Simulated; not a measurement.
# BeH2: properties of a relaxed candidate

The task, for BeH2: see whether it has a gap, which orbitals make up the states near it and how charge is shared, tighten the relaxation, test it by its phonons and get its elastic tensor.

Method: DFT PBE, scalar-relativistic, plane waves, PAW.

1 further run of the same task is left out (set aside as unsound or not needed).

### Step 1. The starting structure

The structure is tetragonal, space group I-42d (No. 122). Conventional cell: a = 4.040 Å, b = 4.040 Å, c = 6.072 Å, α = 90.00°, β = 90.00°, γ = 90.00°. Be (site symmetry -4) is surrounded by 4 H at 1.43 Å. H (site symmetry 2) is surrounded by 2 Be at 1.43 Å.

Structure file:

```cif
data_structure
_symmetry_space_group_name_H-M 'I-42d'
_symmetry_Int_Tables_number 122
_cell_length_a 4.0402
_cell_length_b 4.0402
_cell_length_c 6.0718
_cell_angle_alpha 90.000
_cell_angle_beta 90.000
_cell_angle_gamma 90.000
_cell_volume 99.11
loop_
_atom_site_label
_atom_site_type_symbol
_atom_site_symmetry_multiplicity
_atom_site_Wyckoff_symbol
_atom_site_fract_x
_atom_site_fract_y
_atom_site_fract_z
_atom_site_occupancy
Be1 Be 4 a 0.00000 0.50000 0.25000 1
H1 H 8 d 0.75000 0.66601 0.37500 1
```

It is the end of an earlier relaxation with the same method, from a generated guess; it is a trial structure. At a tolerance of 0.02 Å it has space group I-42d (No. 122); it has 8.26 Å³/atom, an uncorrected energy of -0.05 eV/atom over the elements.

### Step 2. Bands, states and charges

The input, input.yaml:

```yaml
crystal:
  lattice:
    - [-2.0200998545, 2.0200998545, 3.0358960333]
    - [2.0200998545, -2.0200998545, 3.0358960333]
    - [2.0200998545, 2.0200998545, -3.0358960333]
  atoms:
    - { symbol: Be, position: [0.75, 0.25, 0.5] }
    - { symbol: Be, position: [0.0, 0.0, 0.0] }
    - { symbol: H, position: [0.0410067346, 0.125, 0.4160067346] }
    - { symbol: H, position: [0.375, 0.9589932654, 0.0839932654] }
    - { symbol: H, position: [0.875, 0.2910067346, 0.9160067346] }
    - { symbol: H, position: [0.7089932654, 0.625, 0.5839932654] }
basis:
  ecutwfc: 420
kpoints:
  mp_grid: { grid: [8, 8, 8] }
  band_path:
    path:
      - [[0.0, 0.0, 0.0], [0.0, 0.0, 0.5], [0.25, 0.25, 0.25], [0.0, 0.5, 0.0], [0.0, 0.0, 0.0], [0.5, 0.5, -0.5], [0.36069089, 0.63930911, -0.36069089]]
      - [[-0.36069089, 0.36069089, 0.36069089], [0.0, 0.0, 0.0]]
      - [[0.0, 0.0, 0.5], [-0.22138179, 0.22138179, 0.5]]
      - [[0.5, 0.5, -0.22138179], [0.5, 0.5, -0.5]]
    npoints: 14
hamiltonian:
  xc: pbe
scf:
  occupations: { method: gaussian, width: 0.02 }
  n_extra_bands: 15
output:
  forces: true
  stress: true
  eigenvalues: true
  populations: true
  dos: { projected: true, de: 0.02, nscf_kmesh: { grid: [12, 12, 12] } }
  bader: true
  write_density: true
  write_potential: true
  elf: true
  volumetric_format: npy
```

Command:

```
$ dft run input.yaml --threads 4 --pin off --max-ram 8192MiB --backend cpu --events-out ev --progress --plain --runs-dir out
```

The program printed:

```text
Warning: RAYON_NUM_THREADS=4 ignored (pool sized by the plan → 4); use --threads N
scf.n_extra_bands = 15 over 4 filled bands (N_el = 8.0): the run solves 19 bands
Engine: dft, x86_64-unknown-linux-gnu
Pseudopotentials: kind: paw
Pseudopotential: Be, paw, valence charge 2, recommended cutoff 420 eV (normal), Be.paw
Pseudopotential: H, paw, valence charge 1, recommended cutoff 420 eV (normal), H.paw
Functional definition: PBE
  parameter kappa = 0.804
  parameter beta = 0.06672455060314922
  exchange = pbe_x(kappa = kappa, mu = beta*pi^2/3)
  correlation = pbe_c(beta = beta)
Crystal: 6 atoms, lattice volume = 49.556 Å³
Basis set: ecut = 420 eV, 959 PW (Γ), exchange–correlation on 60×60×60 points (8 copies of the dense FFT grid, shifted against one another)
Bands: 19, of which v1, the nominal top of the filled ones, is band 4 counted from 1 (3 counted from 0)
Symmetry: 8 space group operations
Space group: I-42d (ITA 122), of the structure as read, at distance tolerance 3.7e-5 Å
k-points: 59 of 512 (time reversal used)
Non-local potential: Be, projectors of the file, l = 0: 2, l = 1: 2, l = 2: 1
Non-local potential: H, projectors of the file, l = 0: 2, l = 1: 1
PAW form: soft (Blöchl's): semilocal exchange-correlation on the pseudo side does not see the compensation charge
PAW one-centre angular grid: Be, 110 points (default); XC on 64 Gauss nodes
PAW one-centre angular grid: H, 110 points (default); XC on 64 Gauss nodes
Initial density: superposition of atomic densities (neutral atoms: chi_scale 0, normalization atom), corrected by the library's trained network
Initial wavefunctions: pseudopotential atomic-orbital guess
Functional: x = pbe(κ = 0.804, μ = 0.2195149727645171), c = pbe(β = 0.06672455060314922)
SCF iter   1: F=—  HF=-249.311462 eV  |F-HF|=—  |Δ(HF+E_count)|=         —  Δρ=2.60e-3  dr2=2.04e-3  ethr=1.77e-3  ⟨swp⟩=6.0  Hψ=6086  notcnv=0  defer=202
preconditioner: auto → none  [insulator: Δε(μ)=4.746 eV  Ē_g=17.549 eV  σ=0.020 eV  W_gap=1.00  n_scr=8 (ndim 8)  ℏωp=14.9 eV  f_vac=0.000  D(μ)=0.00/eV (n_scr^D=0)  ε∞_Penn≈1.7]
SCF iter   2: F=—  HF=-249.312460 eV  |F-HF|=—  |Δ(HF+E_count)|=   9.98e-4  Δρ=1.35e-3  dr2=4.90e-4  ethr=2.55e-5  ⟨swp⟩=2.3  Hψ=1988  notcnv=0  defer=516
SCF iter   3: F=—  HF=-249.312864 eV  |F-HF|=—  |Δ(HF+E_count)|=   4.04e-4  Δρ=1.14e-4  dr2=9.84e-6  ethr=6.13e-6  ⟨swp⟩=2.9  Hψ=1210  notcnv=0  defer=516
SCF iter   4: F=—  HF=-249.312866 eV  |F-HF|=—  |Δ(HF+E_count)|=   2.52e-6  Δρ=3.27e-5  dr2=7.49e-7  ethr=1.23e-7  ⟨swp⟩=2.0  Hψ=841  notcnv=0  defer=516
iter 5 did not close the SCF: its close was put off for the readings that it lacked (scf_convergence_deferred on its scf_iter line)
SCF iter   5: F=-249.312866 eV  HF=-249.312866 eV  |F-HF|=9.71e-10  |Δ(HF+E_count)|=   1.35e-7  Δρ=3.16e-6  dr2=4.38e-9  ethr=9.37e-9  ⟨swp⟩=2.2  Hψ=847  notcnv=0  defer=516
SCF iter   6: F=-249.312866 eV  HF=-249.312866 eV  |F-HF|=3.57e-10  |Δ(HF+E_count)|=   1.98e-9  Δρ=9.99e-7  dr2=7.54e-10  ethr=5.48e-11  ⟨swp⟩=8.6  Hψ=6157  notcnv=0
SCF 1 converged in 6 iterations: F = -249.312866 eV  dr2 = 7.54e-10
NSCF: frozen V_eff on 130 k-points
NSCF: frozen V_eff on 163 k-points
SCF converged after 6 iterations
Free energy (F): -249.312866 eV
Harris-Foulkes:  -249.312866 eV  (|F-HF|=3.57e-10)
Internal energy: -249.312866 eV  (E = F + TS)
E sigma→0 (E₀):  -249.312866 eV
Fermi energy:    1.075457 eV
--- Per-component energies (eV) ---
  E_band       = -32.773673
  E_kinetic    = 95.394497
  E_local      = -100.814957  (includes V_loc(G=0)·N_el)
  E_nonlocal   = 15.691248
  E_hartree    = 24.694355
  E_xc         = -74.640856
  E_vxc        = -86.742885  (∫ρ·V_xc dr)
  E_paw        = -121.403626  (= ΣΔE_a)
  E_vpaw       = -5.684895  (= ΣTr[D̂ρ^β])
  E_aug_tail   = -0.005226  (compensation charges beyond the density's cutoff)
  E_ewald      = -88.228301
  E_smearing   = -0.000000  (= −TS)
  E_closure    = 0.000000  (closes the sum)
  Σ components = -249.312866   (vs F -249.312866, Δ=0.00e0)
--- Forces (eV/Å), atoms counted from 1 ---
  atom   1  Be    -0.00000000     0.00000000     0.00000000
  atom   2  Be    -0.00000000    -0.00000000    -0.00000000
  atom   3  H      0.00000000     0.00079317    -0.00000000
  atom   4  H     -0.00079317    -0.00000000    -0.00000000
  atom   5  H      0.00079317    -0.00000000     0.00000000
  atom   6  H      0.00000000    -0.00079317    -0.00000000
  max |Σ_I F_I| component: 1.10e-16 eV/Å
--- Stress (GPa, compression-positive) ---
        0.001395       0.000000       0.000000
        0.000000       0.001395       0.000000
        0.000000       0.000000      -0.002754
  P = ⅓ Tr σ = 0.0000 GPa (0.000 kbar)
--- Band table (eV; the first three rows and the last of 59) ---
  k-point 0: bands = ["-8.2124", "-2.1642", "-2.1642", "-1.3005", "4.9788", "4.9788", "5.8584", "7.7416", "8.6826", "9.8106", "11.6094", "13.1174", "13.1174", "13.1819", "16.7933", "19.3908", "21.2565", "21.2565", "21.6391"]
  k-point 1: bands = ["-8.0079", "-2.4579", "-2.3480", "-1.5010", "4.4080", "5.1062", "6.6919", "7.5558", "8.5803", "10.3126", "11.7722", "12.9260", "13.5829", "14.1799", "17.9661", "18.4924", "20.1762", "20.6540", "21.2788"]
  k-point 2: bands = ["-7.4077", "-3.1157", "-2.7379", "-2.1308", "3.7660", "5.2574", "6.4777", "8.1775", "9.7243", "11.3107", "12.6176", "13.9900", "14.7921", "15.4347", "15.6443", "18.6454", "19.0147", "20.8397", "21.7371"]
  k-point 58: bands = ["-5.4064", "-5.4064", "-3.2776", "-3.2776", "5.1287", "5.1287", "10.1292", "10.1292", "11.4793", "11.4793", "12.3248", "12.3248", "12.6574", "12.6574", "18.1883", "18.1883", "20.3181", "20.3181", "21.4702"]
--- Löwdin populations: 6 sites ---
  site symbol       q [e]
     0     Be      0.5393
     1     Be      0.5393
     2      H      1.6177
     3      H      1.6177
     4      H      1.6177
     5      H      1.6177
  spilling = 0.056293 (of n_electrons = 8.000000)
--- Bader charges: 6 sites ---
  site symbol  charge [e]  shift [e]
     0     Be      1.6177     0.0002
     1     Be      1.6177     0.0002
     2      H     -0.8088     0.0001
     3      H     -0.8088     0.0001
     4      H     -0.8088     0.0001
     5      H     -0.8089     0.0001
  estimated error of the sums over rays = 5.3e-4 e
```

Wall time 26 s (4 threads of Intel Xeon Platinum 8259CL at 2.50GHz (Skylake/Cascade Lake), shared host); peak memory 0.41 GiB.

Per atom:

| atom | Löwdin electrons | Bader charge (e) | Bader volume (Å³) |
| --- | --- | --- | --- |
| Be1 | 0.54 | +1.62 | 2.2 |
| Be2 | 0.54 | +1.62 | 2.2 |
| H3 | 1.62 | -0.81 | 11.3 |
| H4 | 1.62 | -0.81 | 11.3 |
| H5 | 1.62 | -0.81 | 11.3 |
| H6 | 1.62 | -0.81 | 11.3 |

The Löwdin counts miss 0.45 of the 8 electrons, which the atomic orbitals do not span, so they are no charges.

bands.tsv at the labelled points (eV, zero at the valence-band top; the bands nearest the gap):

```tsv
point	band 1	band 2	band 3	band 4	band 5	band 6	band 7	band 8
Γ	-6.91	-0.86	-0.86	0.00	6.28	6.28	7.16	9.04
X	-3.97	-3.97	-1.82	-1.82	4.90	4.90	10.14	10.14
P	-3.86	-3.86	-2.09	-2.09	6.46	6.46	7.69	7.69
N	-5.13	-3.81	-1.22	-0.91	6.45	6.54	7.99	10.38
Γ	-6.91	-0.86	-0.86	0.00	6.28	6.28	7.16	9.04
M	-4.11	-4.11	-1.98	-1.98	6.43	6.43	11.43	11.43
S	-4.31	-3.66	-2.56	-1.63	6.92	8.34	8.80	9.69
S0	-4.31	-3.66	-2.56	-1.63	6.92	8.34	8.80	9.69
Γ	-6.91	-0.86	-0.86	0.00	6.28	6.28	7.16	9.04
X	-3.97	-3.97	-1.82	-1.82	4.90	4.90	10.14	10.14
R	-3.87	-3.87	-2.22	-2.22	6.84	6.84	9.13	9.13
G	-3.87	-3.87	-2.22	-2.22	6.84	6.84	9.13	9.13
M	-4.11	-4.11	-1.98	-1.98	6.43	6.43	11.43	11.43
```

Highest filled and lowest empty level along the path:

```
distance (1/Å)  highest filled (eV)  lowest empty (eV)
          0.00                 0.00               6.28
          0.31                -0.27               5.61
          0.63                -1.05               4.94
          0.94                -1.70               4.75
          1.17                -1.84               4.95
          1.32                -1.93               5.32
          1.47                -2.04               5.96
          1.62                -2.09               6.46
          1.84                -1.61               6.13
          2.06                -1.17               6.17
          2.28                -0.94               6.39
          2.53                -0.85               6.38
          2.79                -0.55               6.22
          3.06                -0.20               6.12
          3.33                 0.00               6.28
          3.62                -0.52               6.83
          3.92                -1.61               6.37
          4.22                -1.93               6.28
          4.43                -1.97               6.44
          4.55                -1.91               6.52
          4.67                -1.80               6.68
          4.80                -1.63               6.92
          5.04                -1.22               7.31
          5.36                -0.60               6.17
          5.68                -0.13               5.97
          5.92                -1.82               4.90
          6.06                -1.88               5.09
          6.20                -2.03               5.62
          6.34                -2.17               6.39
          6.45                -2.24               7.11
          6.62                -2.20               7.42
          6.80                -2.07               6.79
          6.97                -1.98               6.44
```

States per cell in windows of 1 eV, from dos.tsv and pdos.tsv (zero at the valence-band top):

| from | to | total | Be 2s | H 1s |
| --- | --- | --- | --- | --- |
| -7 | -6 | 0.32 | 0.12 | 0.19 |
| -6 | -5 | 0.85 | 0.30 | 0.54 |
| -5 | -4 | 0.82 | 0.27 | 0.54 |
| -4 | -3 | 1.13 | 0.24 | 0.86 |
| -3 | -2 | 1.33 | 0.10 | 1.15 |
| -2 | -1 | 2.88 | 0.04 | 2.62 |
| -1 | 0 | 0.66 | 0.01 | 0.58 |
| 0 | 1 | 0.00 | 0.00 | 0.00 |
| 1 | 2 | 0.00 | 0.00 | 0.00 |
| 2 | 3 | 0.00 | 0.00 | 0.00 |
| 3 | 4 | 0.00 | 0.00 | 0.00 |
| 4 | 5 | 0.04 | 0.00 | 0.00 |
| 5 | 6 | 0.87 | 0.08 | 0.06 |
| 6 | 7 | 2.14 | 0.24 | 0.13 |
| 7 | 8 | 1.43 | 0.18 | 0.08 |
| 8 | 9 | 1.85 | 0.44 | 0.13 |
| 9 | 10 | 1.41 | 0.33 | 0.11 |

The maps below are laid out on this run's own conventional cell (a, b, c = 4.040, 4.040, 6.072 Å).

Density in a lattice plane of the grid's cell (edges 4.04 and 6.07 Å, at 0.000 of the third edge), which holds Be.

Ten even steps from ' ' (0.01 e/Å³) to '@' (0.42 e/Å³):
```
::==**####++==::::::==++####**==
==++##@@@@%%**==--==**%%@@@@##++
--==**%%@@@@##++==++##@@@@%%**==
::::==++####**==::==**####++==::
....::--==++==::..::==++==--::..
    ....--====--::--====--....  
      ..::--==========--::..    
        ..::----------::..      
        ....::::::::::....      
            ..........          
                                
                                
                                
                                
......                      ....
::::::....              ....::::
------::..              ..::----
======--::..          ..::--====
::--====--::..      ..::--====--
..::==++==--::......::--==++==::
```
Columns run along the first of these edges and rows up along the second, over one cell in 16 and 20 even steps from the bottom left corner. Atoms in the plane (fractional): Be at (0.50, 0.75), Be at (0.00, 0.00).

ELF in the same plane.

Ten even steps from '0' (0.00) to '9' (0.98):
```
0147886313688741
1389998424899983
2489997313899984
2378884000478873
1134431000134431
0011221000022110
0001232111232100
0001343222343100
0000122222221000
0000000111000000
0000000000000000
0000000000000000
0000000000000000
0000000000000000
1100000000000001
2222100000001222
2233310000013332
1123210000012321
0012221000122210
0013443111344310
```
Columns run along the first of these edges and rows up along the second, over one cell in 16 and 20 even steps from the bottom left corner. Atoms in the plane (fractional): Be at (0.50, 0.75), Be at (0.00, 0.00).

Both are smooth fields of the valence electrons: close to the nuclei they are not physical.

The highest ELF values outside the cores: 1.00 at H.

### Step 3. A further run, with the input changed

The input, input.yaml:

```yaml
crystal:
  lattice:
    - [-2.0200998545, 2.0200998545, 3.0358960333]
    - [2.0200998545, -2.0200998545, 3.0358960333]
    - [2.0200998545, 2.0200998545, -3.0358960333]
  atoms:
    - { symbol: Be, position: [0.75, 0.25, 0.5] }
    - { symbol: Be, position: [0.0, 0.0, 0.0] }
    - { symbol: H, position: [0.0410067346, 0.125, 0.4160067346] }
    - { symbol: H, position: [0.375, 0.9589932654, 0.0839932654] }
    - { symbol: H, position: [0.875, 0.2910067346, 0.9160067346] }
    - { symbol: H, position: [0.7089932654, 0.625, 0.5839932654] }
basis:
  ecutwfc: 420
kpoints:
  mp_grid: { grid: [8, 8, 8] }
hamiltonian:
  xc: pbe
scf:
  occupations: { method: gaussian, width: 0.02 }
  NELM: 400
  max_iter: 75
output:
  forces: true
  eigenvalues: true
  stress: true
```

Command:

```
$ dft run input.yaml --threads 4 --pin off --max-ram 8192MiB --backend cpu --events-out ev --progress --plain --runs-dir out
```

The program printed:

```text
Error: YAML parse error: error: line 21 column 3: unknown field `NELM`, expected one of max_iter, algorithm, n_extra_bands, self_checks, convergence, lower_state_search, omitted_lower_state_checks, lower_solution_reach, mixing, occupations, eigensolver, initial_density, exx
  --> <input>:21:3
   |
19 | scf:
20 |   occupations: { method: gaussian, width: 0.02 }
21 |   NELM: 400
   |   ^ unknown field `NELM`, expected one of max_iter, algorithm, n_extra_bands, self_checks, convergence, lower_state_search, omitted_lower_state_checks, lower_solution_reach, mixing, occupations, eigensolver, initial_density, exx
22 |   max_iter: 75
23 | output:
   |
```

Wall time 0.03 s (4 threads of Intel Xeon Platinum 8259CL at 2.50GHz (Skylake/Cascade Lake), shared host); peak memory 0.028 GiB.

### Step 4. Why it ended so

The program refused the input before any cycle. Its message: «line 21 column 3: unknown field `NELM`, expected one of max_iter, algorithm, n_extra_bands, self_checks, convergence, ...»

In the input, scf.NELM is 400; scf.max_iter is 75. The key belongs to a different code's input format, or to another block.


(Continued in part 2 of 4.)
